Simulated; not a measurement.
# GdCu (Pm-3m): melt, quench and glass, part 4 of 4

What does a liquid and a glass of the formula of GdCu (Pm-3m) look like? Random packing, a short run at 2760 K, a quench and a relaxation.

DFT PBE, scalar-relativistic, plane waves, PAW. The steps go on from the part before.

### Step 16. The glass on a finer mesh

Contents of input.yaml:

```yaml
crystal:
  lattice:
    - [7.412893035, 0.0, 0.0]
    - [0.0, 7.412893035, 0.0]
    - [0.0, 0.0, 7.412893035]
  atoms:
    - { symbol: Cu, position: [0.87946026, 0.8110354194, 0.0546310233] }
    - { symbol: Cu, position: [0.30572075, 0.1015579546, 0.238455153] }
    - { symbol: Cu, position: [0.3212156236, 0.0221163029, 0.6185268728] }
    - { symbol: Cu, position: [0.6377164538, 0.1672940623, 0.1591937421] }
    - { symbol: Cu, position: [0.8324587514, 0.0793426723, 0.6064617035] }
    - { symbol: Cu, position: [0.9330189763, 0.0988631276, 0.270900256] }
    - { symbol: Cu, position: [0.4095343686, 0.6371180307, 0.6613405275] }
    - { symbol: Cu, position: [0.1308114312, 0.6976775038, 0.8179307662] }
    - { symbol: Cu, position: [0.2304419741, 0.8007309328, 0.1098844034] }
    - { symbol: Gd, position: [0.5576987948, 0.3079410233, 0.5030125946], spin: 7.67 }
    - { symbol: Gd, position: [0.8527673673, 0.4799545077, 0.1929686524], spin: 7.63 }
    - { symbol: Gd, position: [0.0745855073, 0.8011890228, 0.4537822852], spin: 7.61 }
    - { symbol: Gd, position: [0.124307196, 0.3310902414, 0.5166770835], spin: 7.73 }
    - { symbol: Gd, position: [0.8049386837, 0.5177743857, 0.7737905244], spin: 7.77 }
    - { symbol: Gd, position: [0.5567671641, 0.9408530175, 0.8823416252], spin: 7.59 }
    - { symbol: Gd, position: [0.5801436063, 0.8255869111, 0.3800246253], spin: 7.59 }
    - { symbol: Gd, position: [0.3715186957, 0.4535026597, 1.0462907508], spin: 7.66 }
    - { symbol: Gd, position: [0.061879302, 0.0948947495, 0.9146434374], spin: 7.67 }
basis:
  ecutwfc: 420
kpoints:
  mp_grid: { grid: [2, 2, 2] }
hamiltonian:
  xc: pbe
scf:
  occupations: { method: gaussian, width: 0.05 }
  lower_state_search: "off"
  n_extra_bands: 126
output:
  forces: true
  stress: true
  eigenvalues: true
  populations: true
  dos: { projected: true, de: 0.05 }
  bader: true
magnetization:
  spin_polarized: true
checkpoint:
  read: start.run
  write: ck
  compress: false
  write_wavefunctions: false
  write_every: 100000
```

It reads its starting density from start.run, saved by an earlier run on this cell.

The run is started by

```sh
dft run input.yaml --threads 8 --pin off --max-ram 14336MiB --backend cpu --events-out ev --progress --plain --runs-dir out
```

Log:

```text
Warning: checkpoint.read: spin seed differs: saved 4ca5bee522b8…, current 9e146c5fa86c…; the loaded state replaces the seed-built initial guess (but the starting_ns of a DFT+U solve that opens without the state's occupation matrices), so the run may converge into the producing seed's basin, or, where the symmetry group that follows from this deck's starting moments and starting_ns does not hold the saved magnetisation, lose that magnetisation at its first build. Where atoms have moved since the state was saved, this difference can also decide whether moments are moved with them. A self-consistent run of this deck without the state starts from its starting moments and, under a DFT+U term, its starting_ns
Warning: RAYON_NUM_THREADS=8 ignored (pool sized by the plan → 8); use --threads N
Gd: projections on atomic orbitals take those of the free atom [Kr 4d10] 4f7 5s2 5p6 5d1 6s2, of charge +0.00 (hamiltonian.pseudopotentials.projection_atoms); the dataset's partial waves leave at most 2.5e-4 of an orbital's norm unspanned inside its sphere
scf.n_extra_bands = 126 over 167 filled bands (N_el = 333.0): the run solves 293 bands
Engine: dft, aarch64-unknown-linux-gnu
Pseudopotentials: kind: paw
Pseudopotential: Cu, paw, valence charge 19, recommended cutoff 420 eV (normal), Cu.paw
Pseudopotential: Gd, paw, valence charge 18, recommended cutoff 420 eV (normal), Gd.paw
Functional definition: PBE
  parameter kappa = 0.804
  parameter beta = 0.06672455060314922
  exchange = pbe_x(kappa = kappa, mu = beta*pi^2/3)
  correlation = pbe_c(beta = beta)
Crystal: 18 atoms, lattice volume = 407.346 Å³
Basis set: ecut = 420 eV, 8025 PW (Γ), exchange–correlation on 100×100×100 points (8 copies of the dense FFT grid, shifted against one another)
Bands: 293, of which v1, the nominal top of the filled ones, is band 167 counted from 1 (166 counted from 0)
Symmetry: 1 space group operations
Space group: P1 (ITA 1), of the structure as read, at distance tolerance 7.4e-5 Å
Magnetic group: BNS 1.1 (UNI 1), of the structure as read, at distance tolerance 7.4e-5 Å
k-points: 8
Non-local potential: Cu, projectors of the file, l = 0: 3, l = 1: 2, l = 2: 3, l = 3: 1
Non-local potential: Gd, projectors of the file, l = 0: 3, l = 1: 2, l = 2: 2, l = 3: 3
PAW form: soft (Blöchl's): semilocal exchange-correlation on the pseudo side does not see the compensation charge
PAW one-centre angular grid: Cu, 590 points (default); XC on 64 Gauss nodes
PAW one-centre angular grid: Gd, 590 points (default); XC on 64 Gauss nodes
Initial density: read from a saved state, or passed on in memory by an earlier SCF of this step, an earlier step, the calling program or the single point that the run made first
Stability of the state it starts from, as read at its close in the collinear treatment: not read negative (Ritz values of 1 − χ₀K, real part plus size of imaginary part, from 0.99 to 1.2, by its mixing steps under no symmetry); its run was given moments
Starting moments: Σ|m| = 68.92 μB on 9 of 18 sites; this step starts from the density that it was given
Initial wavefunctions: pseudopotential atomic-orbital guess
Functional: x = pbe(κ = 0.804, μ = 0.2195149727645171), c = pbe(β = 0.06672455060314922)
iter 1 solved again at ethr=2.31e-4 eV; its pass at ethr=3.10e-3 eV (dr2=7.70e-1 eV) is discarded
SCF iter   1: F=—  HF=-143617.205559 eV  |F-HF|=—  |Δ(HF+E_count)|=         —  Δρ=7.34e-3 (↑4.95e-3 ↓7.34e-3)  dr2=7.68e-1  dr2_m=5.13e-2  M=65.269 μB ∫|m|=65.398 μB  β_m=0.30  ethr=2.31e-4  ⟨swp⟩=5.0  Hψ=22862  notcnv=0
preconditioner: auto → Kerker (q_TF=auto, 2.638 Å⁻¹)  [metal: Δε(μ)=0.016 eV  Ē_g=13.200 eV  σ=0.050 eV  W_gap=0.17  n_scr=122 (ndim 8)  ℏωp=28.7 eV  f_vac=0.000  D(μ)=20.82/eV (n_scr^D=178)]
spin=Collinear: Kerker preconditioning applied to the charge; magnetization (m = ρ↑ − ρ↓) channel mixes plain (no charge-response kernel on spin).
SCF iter   2: F=—  HF=-143617.184729 eV  |F-HF|=—  |Δ(HF+E_count)|=   2.08e-2  Δρ=4.09e-3 (↑4.09e-3 ↓3.99e-3)  dr2=3.17e-1  dr2_m=1.98e-2  M=65.654 μB ∫|m|=65.767 μB  β_m=0.37  ethr=2.31e-4  ⟨swp⟩=2.7  Hψ=7530  notcnv=0
SCF iter   3: F=—  HF=-143617.188212 eV  |F-HF|=—  |Δ(HF+E_count)|=   3.48e-3  Δρ=3.88e-3 (↑2.84e-3 ↓3.88e-3)  dr2=2.47e-1  dr2_m=1.44e-2  M=65.640 μB ∫|m|=65.744 μB  β_m=0.40  ethr=9.53e-5  ⟨swp⟩=2.5  Hψ=7389  notcnv=0  defer=392
SCF iter   4: F=—  HF=-143617.202104 eV  |F-HF|=—  |Δ(HF+E_count)|=   1.39e-2  Δρ=2.91e-3 (↑1.39e-3 ↓2.91e-3)  dr2=8.37e-2  dr2_m=6.65e-3  M=65.885 μB ∫|m|=65.980 μB  β_m=0.36  ethr=7.42e-5  ⟨swp⟩=2.7  Hψ=6611  notcnv=0  defer=392
SCF iter   5: F=—  HF=-143617.199973 eV  |F-HF|=—  |Δ(HF+E_count)|=   2.13e-3  Δρ=1.29e-3 (↑8.01e-4 ↓1.29e-3)  dr2=1.50e-2  dr2_m=1.90e-3  M=66.019 μB ∫|m|=66.112 μB  β_m=0.61  ethr=2.51e-5  ⟨swp⟩=2.0  Hψ=6816  notcnv=0  defer=782
SCF iter   6: F=—  HF=-143617.206124 eV  |F-HF|=—  |Δ(HF+E_count)|=   6.15e-3  Δρ=1.28e-3 (↑8.39e-4 ↓1.28e-3)  dr2=1.32e-2  dr2_m=8.41e-4  M=66.099 μB ∫|m|=66.196 μB  β_m=0.49  ethr=4.50e-6  ⟨swp⟩=2.0  Hψ=6603  notcnv=0  defer=782
SCF iter   7: F=—  HF=-143617.204728 eV  |F-HF|=—  |Δ(HF+E_count)|=   1.40e-3  Δρ=4.95e-4 (↑2.47e-4 ↓4.95e-4)  dr2=1.98e-3  dr2_m=2.32e-4  M=66.109 μB ∫|m|=66.207 μB  β_m=0.52  ethr=3.98e-6  ⟨swp⟩=2.0  Hψ=6213  notcnv=0  defer=784
SCF iter   8: F=—  HF=-143617.204859 eV  |F-HF|=—  |Δ(HF+E_count)|=   1.31e-4  Δρ=2.70e-4 (↑1.74e-4 ↓2.70e-4)  dr2=6.74e-4  dr2_m=6.75e-5  M=66.109 μB ∫|m|=66.208 μB  β_m=0.63  ethr=5.94e-7  ⟨swp⟩=2.0  Hψ=5459  notcnv=0  defer=784
SCF iter   9: F=—  HF=-143617.205069 eV  |F-HF|=—  |Δ(HF+E_count)|=   2.10e-4  Δρ=2.48e-4 (↑1.25e-4 ↓2.48e-4)  dr2=5.80e-4  dr2_m=3.89e-5  M=66.115 μB ∫|m|=66.214 μB  β_m=0.57  ethr=2.02e-7  ⟨swp⟩=2.0  Hψ=5640  notcnv=0  defer=784
SCF iter  10: F=—  HF=-143617.205038 eV  |F-HF|=—  |Δ(HF+E_count)|=   3.08e-5  Δρ=9.63e-5 (↑5.46e-5 ↓9.63e-5)  dr2=8.22e-5  dr2_m=6.49e-6  M=66.115 μB ∫|m|=66.215 μB  β_m=0.69  ethr=1.74e-7  ⟨swp⟩=2.1  Hψ=4953  notcnv=0  defer=784
SCF iter  11: F=—  HF=-143617.203893 eV  |F-HF|=—  |Δ(HF+E_count)|=   1.15e-3  Δρ=1.47e-4 (↑1.08e-4 ↓1.47e-4)  dr2=2.19e-4  dr2_m=7.65e-6  M=66.118 μB ∫|m|=66.218 μB  β_m=0.69  ethr=2.47e-8  ⟨swp⟩=2.0  Hψ=6378  notcnv=0  defer=850
SCF iter  12: F=—  HF=-143617.203874 eV  |F-HF|=—  |Δ(HF+E_count)|=   1.86e-5  Δρ=7.53e-5 (↑3.46e-5 ↓7.53e-5)  dr2=4.46e-5  dr2_m=3.21e-6  M=66.117 μB ∫|m|=66.217 μB  β_m=0.56  ethr=2.47e-8  ⟨swp⟩=2.0  Hψ=5956  notcnv=0  defer=850
SCF iter  13: F=—  HF=-143617.203873 eV  |F-HF|=—  |Δ(HF+E_count)|=   1.59e-6  Δρ=3.88e-5 (↑2.08e-5 ↓3.88e-5)  dr2=1.50e-5  dr2_m=9.54e-7  M=66.119 μB ∫|m|=66.220 μB  β_m=0.54  ethr=1.34e-8  ⟨swp⟩=2.0  Hψ=5548  notcnv=0  defer=850
SCF iter  14: F=—  HF=-143617.203873 eV  |F-HF|=—  |Δ(HF+E_count)|=   3.92e-7  Δρ=2.10e-5 (↑1.25e-5 ↓2.10e-5)  dr2=4.67e-6  dr2_m=2.99e-7  M=66.120 μB ∫|m|=66.220 μB  β_m=0.55  ethr=4.51e-9  ⟨swp⟩=1.9  Hψ=4480  notcnv=0  defer=850
SCF iter  15: F=—  HF=-143617.203873 eV  |F-HF|=—  |Δ(HF+E_count)|=   3.91e-7  Δρ=1.10e-5 (↑8.59e-6 ↓1.10e-5)  dr2=1.46e-6  dr2_m=9.42e-8  M=66.119 μB ∫|m|=66.220 μB  β_m=0.53  ethr=1.40e-9  ⟨swp⟩=2.0  Hψ=4889  notcnv=0  defer=850
SCF iter  16: F=—  HF=-143617.203874 eV  |F-HF|=—  |Δ(HF+E_count)|=   3.94e-7  Δρ=1.33e-5 (↑7.75e-6 ↓1.33e-5)  dr2=1.70e-6  dr2_m=1.00e-7  M=66.120 μB ∫|m|=66.220 μB  β_m=0.43  ethr=4.38e-10  ⟨swp⟩=2.0  Hψ=5926  notcnv=0  defer=850
SCF iter  17: F=—  HF=-143617.203874 eV  |F-HF|=—  |Δ(HF+E_count)|=   2.64e-8  Δρ=5.52e-6 (↑2.99e-6 ↓5.52e-6)  dr2=3.19e-7  dr2_m=2.70e-8  M=66.120 μB ∫|m|=66.220 μB  β_m=0.58  ethr=4.38e-10  ⟨swp⟩=2.0  Hψ=4973  notcnv=0  defer=850
SCF iter  18: F=—  HF=-143617.203874 eV  |F-HF|=—  |Δ(HF+E_count)|=   1.35e-7  Δρ=5.17e-6 (↑4.13e-6 ↓5.17e-6)  dr2=2.85e-7  dr2_m=9.01e-9  M=66.120 μB ∫|m|=66.220 μB  β_m=0.44  ethr=9.59e-11  ⟨swp⟩=2.0  Hψ=5347  notcnv=0  defer=850
SCF iter  19: F=-143617.203874 eV  HF=-143617.203874 eV  |F-HF|=3.53e-8  |Δ(HF+E_count)|=   2.48e-8  Δρ=2.46e-6 (↑1.21e-6 ↓2.46e-6)  dr2=5.15e-8  dr2_m=5.12e-9  M=66.120 μB ∫|m|=66.220 μB  ethr=3.00e-11  ⟨swp⟩=8.8  Hψ=24415  notcnv=0
SCF 1 converged in 19 iterations: F = -143617.203874 eV  dr2 = 5.15e-8
SCF converged after 19 iterations
Magnetization: 66.1196 μB (199.5598 up, 133.4402 down)
Absolute magnetization: 66.2478 μB (∫|ρ↑−ρ↓|, with the PAW one-centre terms)
Spin contamination: 0.1909 ħ² per cell (⟨S²⟩ above its minimum at these occupations)
Per-site moments (μB) at R_I (Å): [(0.014936191193330475, 1.0869126377004), (0.0007650188253632575, 1.0265084395245792), (0.022227182163499136, 1.1096404248633236), (0.019881695213163568, 0.9878443905528214), (0.02760258655883455, 1.0728319586897714), (0.010858581409653551, 0.9878443905528214), (0.017279249082764705, 0.9949636759193714), (0.017498038033154126, 0.9945348287136432), (0.01377133336658754, 0.9945348287136432), (6.964826362132718, 1.1377877071913598), (7.025148951430258, 1.1002384918799313), (6.981716983092008, 1.130880525782326), (7.030361444043298, 1.1628204368979975), (7.038047444627914, 1.1461988190552697), (6.941926375442018, 1.1096404248633236), (6.966923852339943, 1.159420005212383), (6.986585200646577, 1.1624306420248662), (6.959263429844736, 1.1170430694013456)]
Free energy (F): -143617.203874 eV
Harris-Foulkes:  -143617.203874 eV  (|F-HF|=3.53e-8)
Internal energy: -143617.182692 eV  (E = F + TS)
E sigma→0 (E₀):  -143617.193283 eV
Entropy (-TS):   -0.021182 eV (-1.177 meV/atom)
Fermi energy:    13.264869 eV
--- Per-component energies (eV) ---
  E_band       = -4001.621485
  E_kinetic    = 6323.264695
  E_local      = -67105.366890  (includes V_loc(G=0)·N_el)
  E_nonlocal   = 6094.572356
  E_hartree    = 29485.919730
  E_xc         = -2902.110689
  E_vxc        = -3311.904036  (∫ρ·V_xc dr)
  E_paw        = -72996.681129  (= ΣΔE_a)
  E_vpaw       = -4974.013066  (= ΣTr[D̂ρ^β])
  E_aug_tail   = 0.002579  (compensation charges beyond the density's cutoff)
  E_ewald      = -42516.783344
  E_smearing   = -0.021182  (= −TS)
  E_closure    = 0.000000  (closes the sum)
  Σ components = -143617.203874   (vs F -143617.203874, Δ=0.00e0)
--- Forces (eV/Å), atoms counted from 1 ---
  atom   1  Cu    -0.03687217    -0.07462043     0.17986623
  atom   2  Cu    -0.01286523    -0.03883493     0.26690776
  atom   3  Cu    -0.12643313     0.03073388    -0.14739359
  atom   4  Cu    -0.11637696     0.18192611    -0.23920330
  atom   5  Cu    -0.02078337    -0.00218663    -0.01061741
  atom   6  Cu    -0.07361362    -0.11252909     0.02834726
  atom   7  Cu    -0.18071997    -0.14153307     0.12884330
  atom   8  Cu    -0.07570433    -0.04593251     0.28218831
  atom   9  Cu    -0.00255307     0.14408457     0.12445326
  atom  10  Gd    -0.00656724    -0.10393362    -0.10468365
  atom  11  Gd     0.66172122    -0.21180322     0.27839014
  atom  12  Gd     0.03122650    -0.13484673     0.12826211
  atom  13  Gd     0.04221337     0.24211623     0.17935806
  atom  14  Gd    -0.38649536     0.37673520    -0.17767666
  atom  15  Gd     0.01290776    -0.26969132     0.04992904
  atom  16  Gd     0.15520751     0.09496034    -0.47657996
  atom  17  Gd    -0.00327428    -0.04960225    -0.28699059
  atom  18  Gd     0.13899466     0.11495765    -0.20338848
  max |Σ_I F_I| component: 1.23e-5 eV/Å
--- Stress (GPa, compression-positive) ---
        0.534774       0.187559       1.467403
        0.187559       0.301860       0.176566
        1.467403       0.176566       2.212771
  P = ⅓ Tr σ = 1.0165 GPa (10.165 kbar)
--- Band table (eV; the first three rows and the last of 16) ---
  k-point 0 ↑: bands = ["-99.8845", "-99.8035", "-99.7878", "-99.6719", "-99.6251", "-99.6055", "-99.5673", "-99.5467", "-99.5199", "-57.3123", "-57.3068", "-57.2606", "-57.2194", "-57.2025", "-57.1201", "-57.1140", "-57.1031", "-57.0826", "-57.0771", "-57.0604", "-57.0239", "-57.0211", "-57.0056", "-56.9816", "-56.9758", "-56.9606", "-56.9545", "-56.9409", "-56.9278", "-56.9151", "-56.9069", "-56.8943", "-56.8840", "-56.8770", "-56.8616", "-56.8489", "-32.1096", "-31.9284", "-31.9064", "-31.8763", "-31.8282", "-31.7912", "-31.7711", "-31.7267", "-31.7134", "-9.8785", "-9.6270", "-9.6037", "-9.5515", "-9.5347", "-9.5002", "-9.4876", "-9.4519", "-9.4233", "-9.4090", "-9.3696", "-9.3618", "-9.3203", "-9.2965", "-9.2781", "-9.2440", "-9.2273", "-9.2056", "-9.1972", "-9.1560", "-9.1210", "-9.1076", "-9.0908", "-9.0333", "-9.0115", "-8.9869", "-8.9136", "6.6010", "8.3863", "8.4407", "8.4471", "8.4640", "8.4783", "8.4853", "8.4982", "8.5200", "8.5318", "8.5493", "8.5602", "8.5686", "8.5747", "8.5800", "8.5847", "8.5874", "8.5899", "8.5933", "8.6004", "8.6074", "8.6133", "8.6154", "8.6184", "8.6202", "8.6273", "8.6290", "8.6330", "8.6373", "8.6393", "8.6433", "8.6472", "8.6498", "8.6510", "8.6553", "8.6626", "8.6641", "8.6686", "8.6697", "8.6753", "8.6843", "8.6878", "8.6947", "8.6974", "8.7027", "8.7068", "8.7133", "8.7136", "8.7211", "8.7307", "8.7442", "8.7481", "8.7548", "8.7623", "8.7671", "8.7723", "8.7750", "8.7807", "8.7853", "8.7897", "8.7950", "8.7974", "8.8050", "8.8110", "8.8156", "8.9589", "9.0515", "9.2406", "9.3899", "9.4194", "9.4706", "9.4870", "9.5224", "9.5484", "9.5892", "9.6027", "9.6330", "9.6679", "9.6976", "9.7386", "9.7843", "9.8034", "9.8459", "9.8948", "9.9275", "9.9427", "10.0097", "10.0214", "10.0273", "10.0934", "10.1076", "10.1456", "10.1755", "10.2019", "10.2350", "10.2421", "10.2916", "10.3013", "10.3610", "10.3715", "10.3801", "10.4049", "10.4297", "10.4562", "10.5125", "10.5354", "10.6108", "10.6396", "10.6711", "10.6946", "10.7173", "10.7941", "10.8278", "10.8927", "11.0024", "11.1187", "11.2331", "11.7008", "11.8307", "11.8890", "12.2355", "12.3084", "12.3939", "12.4621", "12.7475", "12.9548", "13.2493", "13.4030", "13.5393", "13.6533", "13.7796", "13.9100", "14.0114", "14.1193", "14.2539", "14.3305", "14.4443", "14.6691", "14.7168", "14.7274", "14.9716", "15.0609", "15.2266", "15.4113", "15.4444", "15.5885", "15.7151", "15.7939", "15.8905", "16.0203", "16.3485", "16.4062", "16.5757", "16.7042", "16.9382", "17.1286", "17.3036", "17.3632", "17.6336", "17.6934", "17.8120", "18.0079", "18.1711", "18.2900", "18.4295", "18.4921", "18.5418", "18.7313", "18.8077", "19.0573", "19.1319", "19.7416", "19.8120", "20.0338", "20.3202", "20.3380", "20.7475", "21.0650", "21.3022", "21.3156", "21.6575", "21.6917", "21.9158", "22.1571", "22.2398", "22.4002", "22.5935", "22.8081", "22.9525", "23.1400", "23.2173", "23.6193", "23.7792", "23.8155", "23.9710", "24.0296", "24.4297", "24.5403", "24.6450", "24.7031", "24.8885", "25.0485", "25.0947", "25.3959", "25.4417", "25.5044", "25.9467", "26.0875", "26.1405", "26.2184", "26.5108", "26.6611", "26.7515", "26.8348", "26.9352", "27.2850", "27.4645", "27.5599", "27.6923", "27.8334", "28.0089"]
[... 3 lines left out ...]
--- Löwdin populations: 18 sites ---
  site symbol       q [e]    m [muB]
     0     Cu     18.6564    -0.0073
     1     Cu     18.6448    -0.0184
     2     Cu     18.6175     0.0057
     3     Cu     18.6605    -0.0010
     4     Cu     18.6646     0.0075
     5     Cu     18.6521    -0.0063
     6     Cu     18.6789    -0.0021
     7     Cu     18.6976    -0.0018
     8     Cu     18.7389    -0.0014
     9     Gd     18.2584     7.2621
    10     Gd     18.2760     7.5116
    11     Gd     18.2720     7.3231
    12     Gd     18.2259     7.3829
    13     Gd     18.1232     7.4567
    14     Gd     18.0901     7.2425
    15     Gd     18.0383     7.2461
    16     Gd     17.8880     7.3463
    17     Gd     18.2626     7.2846
  spilling = 0.004667 (of n_electrons = 333.000000)
--- Bader charges: 18 sites ---
  site symbol  charge [e]  shift [e]    m [muB]
     0     Cu     -0.9759     0.0001     0.0933
     1     Cu     -0.7885     0.0001     0.0657
     2     Cu     -1.1303     0.0000     0.1095
     3     Cu     -0.9393     0.0000     0.1294
     4     Cu     -1.1995     0.0000     0.1432
     5     Cu     -0.6850     0.0000     0.0654
     6     Cu     -1.1788     0.0001     0.1312
     7     Cu     -0.7731     0.0001     0.0924
     8     Cu     -0.8251     0.0001     0.0832
     9     Gd      0.9033     0.0000     7.1932
    10     Gd      0.3929     0.0001     7.4375
    11     Gd      1.0706     0.0000     7.2111
    12     Gd      0.8214     0.0000     7.2915
    13     Gd      0.6804     0.0000     7.3607
    14     Gd      1.2634     0.0000     7.1248
    15     Gd      1.1721     0.0000     7.1560
    16     Gd      1.1066     0.0000     7.2323
    17     Gd      1.0846     0.0000     7.1992
  estimated error of the sums over rays = 9.3e-4 e
```

Wall time 78 s (8 threads of Arm Neoverse V1, shared host); peak memory 4 GiB.

This gives: volume 22.630 Å³/atom, pressure 1.02 GPa, a metal on this mesh, spin moments in the atoms' spheres Gd 6.96, 7.03, 6.98, 7.04, 6.94, 6.97 … μB.

The density of states, summed over windows 1 eV wide (Fermi level at zero):

```tsv
from	to	up	down	Gd 4f	Cu 3d	Gd 5d	Cu 4s
-7	-6	0.23	0.03	0.00	0.01	0.01	0.14
-6	-5	1.76	1.39	0.10	0.19	0.29	1.66
-5	-4	65.38	2.61	61.75	2.45	1.04	1.86
-4	-3	26.63	26.27	1.00	45.41	3.43	1.44
-3	-2	21.17	20.66	0.28	36.08	2.62	1.49
-2	-1	4.59	3.61	0.09	1.86	3.39	1.10
-1	0	7.03	6.24	0.73	1.01	8.49	0.70
0	1	8.35	65.14	58.24	1.05	10.95	0.55
1	2	7.94	10.37	2.79	0.65	12.05	0.50
2	3	6.69	7.36	0.41	0.43	10.73	0.41
3	4	6.68	6.36	0.16	0.29	10.11	0.43
4	5	6.41	6.41	0.08	0.17	9.31	0.60
5	6	6.31	6.16	0.05	0.09	6.84	1.12
```

The projection uses the shells of the potentials' files: it has no valence p orbitals on Cu, so such weight is missing from the shares.

### Step 17. What came out

What follows sums up all 4 parts.

```
                                quantity                                     value
                          liquid: length                         166 steps of 3 fs
liquid: temperature, first and last step                           2607 and 2279 K
        liquid: temperature, second half          mean 2412 K, from 1497 to 3583 K
   liquid: potential energy, second half   +98 meV/atom from this run's first step
                          quench: length                         139 steps of 3 fs
quench: temperature, first and last step                            2607 and 390 K
        quench: temperature, second half            mean 984 K, from 387 to 1847 K
   quench: potential energy, second half  -115 meV/atom from this run's first step
                      glass over crystal                             +176 meV/atom
            volume of glass over crystal                                     1.042
      gap on the mesh, glass and crystal                none (metal), none (metal)
```

**Reading.** Liquid: Against a set 2760 K the second half averages 2412 K with a spread of 428 K (in equilibrium 18 atoms would scatter by about 531 K, over a far longer run). Over the second half Cu atoms stand 0.9 Å (root mean square) from where they began, and the farthest move is 1.9 Å. No element travels much more than 1 Å, so the liquid hasn't yet diffused. Quench: The set-point goes from 2760 to 300 K in 417 fs, and the last tenth of the run averages 510 K. Such a rate, of order 10^16 K/s, is far beyond any furnace or quench, and the atoms lag the set-point. Over the second half Gd atoms stand 0.6 Å (root mean square) from where they began, and the farthest move is 1.0 Å. The glass lies 176 meV/atom above the crystal at +4.2 % in volume. It was relaxed at the zone centre and read on a 2×2×2 mesh, where it is no exact minimum (largest force component 0.66 eV/Å), and it is one small sample. The runs last under a picosecond at the zone centre alone, so the structures keep a memory of the random packing. No Hubbard term acts on the 4f shell of Gd, so its valence, moment and levels hold for this functional alone. The electronic state reached may lie above the lowest one, which would shift these energies. Spin–orbit coupling is left out.
